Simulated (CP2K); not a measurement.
# CH3ClOSSi (SMILES S[Si]1(Cl)CO1): GFN1-xTB

Aim: the vertical ionisation energy of CH3ClOSSi at GFN1-xTB, from 2 runs. 

Program for the calculation: CP2K 2026.2.

1 further run of the same task is left out (set aside as unsound or not needed).

### Step 1. The structure to begin with

The species is CH3ClOSSi (8 atoms), meant as a singlet with charge 0. As SMILES, `S[Si]1(Cl)CO1`. Geometry: relaxed at GFN2-xTB. This is one conformer, not always the lowest.

Bond lengths: S1–Si2 2.134 Å, Si2–Cl3 1.989 Å, Si2–C4 1.843 Å, Si2–O5 1.643 Å, C4–O5 1.484 Å, S1–H6 1.325 Å, C4–H7 1.080 Å, C4–H8 1.080 Å. Some angles: S1–Si2–Cl3 113.7°, S1–Si2–C4 120.7°, S1–Si2–O5 114.1°, Cl3–Si2–C4 123.1°, Cl3–Si2–O5 119.0°, C4–Si2–O5 50.0°, Si2–C4–O5 58.0°, Si2–O5–C4 72.0°, Si2–S1–H6 95.3°, Si2–C4–H7 121.6°.

### Step 2. Energy and forces at GFN1-xTB

molecule.xyz

```xyz
8

S     -0.794900     1.591620     1.480750
Si     0.497870     0.200720     0.507970
Cl     2.279660     0.023740     1.374890
C     -0.175860    -1.043890    -0.672290
O      0.411530     0.238990    -1.132130
H     -1.408260     1.984460     0.373370
H      0.413400    -1.885510    -1.004700
H     -1.223440    -1.110130    -0.927860
```

cp2k_ase.py

```python
import numpy as np
from ase.io import read
from ase.calculators.cp2k import CP2K

atoms = read("molecule.xyz")
atoms.set_cell([11.7, 11.9, 10.6])
atoms.center()
cp2k_input = """
&FORCE_EVAL
   METHOD Quickstep
   &DFT
      CHARGE 0
      MULTIPLICITY 1
      &QS
         METHOD XTB
         EPS_DEFAULT 1.0E-10
         &XTB
            GFN_TYPE TBLITE
            &TBLITE
               METHOD GFN1
            &END TBLITE
            CHECK_ATOMIC_CHARGES F
         &END XTB
      &END QS
      &POISSON
         PERIODIC NONE
         POISSON_SOLVER ANALYTIC
      &END POISSON
      &SCF
         SCF_GUESS ATOMIC
         EPS_SCF 1.0E-07
         MAX_SCF 150
         ADDED_MOS 2
         &DIAGONALIZATION
            ALGORITHM STANDARD
         &END DIAGONALIZATION
         &MIXING
            METHOD DIRECT_P_MIXING
            ALPHA 0.4
         &END MIXING
      &END SCF
      &PRINT
         &MOMENTS
            PERIODIC F
            REFERENCE COM
            MAX_MOMENT 1
         &END MOMENTS
         &MO ON
            ENERGIES T
            OCCUPATION_NUMBERS T
            NDIGITS 6
            &EACH
               QS_SCF 0
            &END EACH
            ADD_LAST NUMERIC
         &END MO
         &HIRSHFELD OFF
         &END HIRSHFELD
      &END PRINT
   &END DFT
   &SUBSYS
   &END SUBSYS
&END FORCE_EVAL
"""
calc = CP2K(command="cp2k.psmp -s", label="qs", inp=cp2k_input, basis_set=None, basis_set_file=None, potential_file=None, pseudo_potential=None, xc=None, cutoff=None, max_scf=None, charge=None, uks=False,
            force_eval_method=None, print_level="LOW", poisson_solver=None, stress_tensor=False)
atoms.calc = calc
e = atoms.get_potential_energy()
f = atoms.get_forces()
print(f"energy = {e:.6f} eV")
print("forces (eV/angstrom):")
for s, v in zip(atoms.get_chemical_symbols(), f):
    print(f"{s:2s} {v[0]:10.5f} {v[1]:10.5f} {v[2]:10.5f}")
```

Launch:

```console
$ OMP_NUM_THREADS=1 python cp2k_ase.py
```

The program printed:

```text
energy = -499.246459 eV
forces (eV/angstrom):
S     0.53826   -0.38006   -0.38986
Si   -0.89356    0.51251    0.44646
Cl    0.18735   -0.01256    0.13630
C    -0.01349   -0.36457    1.09891
O     0.37702    0.78865   -0.71970
H     0.03568   -0.08746    0.11757
H    -0.00875   -0.29242   -0.37888
H    -0.22252   -0.16409   -0.31080
```

qs.out (excerpt; [...] marks lines left out):

```text
CP2K| version string:                                       CP2K version 2026.2
[...]
 GLOBAL| Method name                                                        CP2K
[...]
 GLOBAL| Run type                                                   ENERGY_FORCE
[...]
 *** WARNING in qs_kind_types.F:2330 :: Information provided in the input ***
 *** file regarding BASIS for KIND <S> will be ignored!                   ***
 *** WARNING in qs_kind_types.F:2330 :: Information provided in the input ***
 *** file regarding BASIS for KIND <Si> will be ignored!                  ***
 *** WARNING in qs_kind_types.F:2330 :: Information provided in the input ***
 *** file regarding BASIS for KIND <Cl> will be ignored!                  ***
 *** WARNING in qs_kind_types.F:2330 :: Information provided in the input ***
 *** file regarding BASIS for KIND <C> will be ignored!                   ***
[...]
 *** WARNING in qs_kind_types.F:2330 :: Information provided in the input ***
[... 78 lines left out ...]
  *** SCF run converged in    16 steps ***
[...]
 ENERGY| Total FORCE_EVAL ( QS ) energy [hartree]            -18.346970584951027
[...]
```

Run time: 0.91 s. Hardware: 1 thread of Arm Neoverse V1, shared host.

### Step 3. The doublet cation, same level

molecule.xyz is that of step 2.

run.py

```python
import numpy as np
from ase.io import read
from ase.calculators.cp2k import CP2K

atoms = read("molecule.xyz")
atoms.set_cell([11.7, 11.9, 10.6])
atoms.center()
template = """
&FORCE_EVAL
  METHOD Quickstep
  &DFT
    CHARGE 1
    MULTIPLICITY 2
    SPIN_POLARIZED T
    &QS
      METHOD XTB
      EPS_DEFAULT 1.0E-10
      &XTB
        GFN_TYPE TBLITE
        &TBLITE
          METHOD GFN1
        &END TBLITE
        CHECK_ATOMIC_CHARGES F
      &END XTB
    &END QS
    &POISSON
      PERIODIC NONE
      POISSON_SOLVER ANALYTIC
    &END POISSON
    &SCF
      SCF_GUESS ATOMIC
      EPS_SCF 1.0E-07
      MAX_SCF 150
      ADDED_MOS 2
      &DIAGONALIZATION
        ALGORITHM STANDARD
      &END DIAGONALIZATION
      &MIXING
        METHOD DIRECT_P_MIXING
        ALPHA 0.4
      &END MIXING
      &SMEAR ON
        METHOD FERMI_DIRAC
        ELECTRONIC_TEMPERATURE [K] 300
      &END SMEAR
    &END SCF
    &PRINT
      &MOMENTS
        PERIODIC F
        REFERENCE COM
        MAX_MOMENT 1
      &END MOMENTS
      &MO ON
        ENERGIES T
        OCCUPATION_NUMBERS T
        NDIGITS 6
        &EACH
          QS_SCF 0
        &END EACH
        ADD_LAST NUMERIC
      &END MO
      &HIRSHFELD OFF
      &END HIRSHFELD
    &END PRINT
  &END DFT
  &SUBSYS
  &END SUBSYS
&END FORCE_EVAL
"""
calculator = CP2K(command="cp2k.psmp -s", label="qs", inp=template, basis_set=None, basis_set_file=None, potential_file=None, pseudo_potential=None, xc=None, cutoff=None, max_scf=None, charge=None, uks=False,
            force_eval_method=None, print_level="LOW", poisson_solver=None, stress_tensor=False)
atoms.calc = calculator
e = atoms.get_potential_energy()
f = atoms.get_forces()
print(f"energy = {e:.6f} eV")
print("forces (eV/angstrom):")
for s, v in zip(atoms.get_chemical_symbols(), f):
    print(f"{s:2s} {v[0]:10.5f} {v[1]:10.5f} {v[2]:10.5f}")
```

Launch:

```console
$ OMP_NUM_THREADS=1 python run.py
```

The program printed:

```text
energy = -485.424671 eV
forces (eV/angstrom):
S     0.49142   -0.78195   -0.59166
Si    1.27045    2.50604    2.20419
Cl   -0.73013   -0.13947   -0.29461
C    -0.06388    0.55958   -2.42384
O    -0.78902   -1.77241    0.65327
H    -0.09061    0.00146    0.12961
H     0.21578   -0.32339    0.19757
H    -0.30402   -0.04986    0.12546
```

qs.out (excerpt; [...] marks lines left out):

```text
CP2K| version string:                                       CP2K version 2026.2
[...]
 GLOBAL| Method name                                                        CP2K
[...]
 GLOBAL| Run type                                                   ENERGY_FORCE
[...]
 *** WARNING in qs_kind_types.F:2330 :: Information provided in the input ***
 *** file regarding BASIS for KIND <S> will be ignored!                   ***
 *** WARNING in qs_kind_types.F:2330 :: Information provided in the input ***
 *** file regarding BASIS for KIND <Si> will be ignored!                  ***
 *** WARNING in qs_kind_types.F:2330 :: Information provided in the input ***
 *** file regarding BASIS for KIND <Cl> will be ignored!                  ***
 *** WARNING in qs_kind_types.F:2330 :: Information provided in the input ***
 *** file regarding BASIS for KIND <C> will be ignored!                   ***
[...]
 *** WARNING in qs_kind_types.F:2330 :: Information provided in the input ***
[... 93 lines left out ...]
  *** SCF run converged in    23 steps ***
[...]
 ENERGY| Total FORCE_EVAL ( QS ) energy [hartree]            -17.839029191883650
[...]
```

It took 0.97 s on 1 thread of Arm Neoverse V1, shared host.

### Step 4. Summary of results

Level: GFN1-xTB.

| quantity | value |
| --- | --- |
| singlet CH3ClOSSi: total energy | -18.34697 Eh |
| singlet CH3ClOSSi: dipole moment (from atomic charges alone) | 2.12 D |
| singlet CH3ClOSSi: HOMO energy | -10.79 eV |
| singlet CH3ClOSSi: LUMO energy | -5.76 eV |
| singlet CH3ClOSSi: HOMO–LUMO gap | 5.03 eV |
| doublet cation: total energy | -17.83903 Eh |
| doublet cation: HOMO energy (highest over α and β) | -17.20 eV |
| doublet cation: LUMO energy (lowest over α and β) | -16.86 eV |
| vertical ionisation energy (to the doublet cation) | 13.822 eV |

What this shows: Removing an electron at fixed nuclei costs 13.82 eV (319 kcal/mol). xTB total energies overstate such differences by several eV unless an empirical shift is taken off; none is applied here. The dipole (singlet CH3ClOSSi) comes from point charges on the atoms alone, without atomic dipoles, so it is partial.
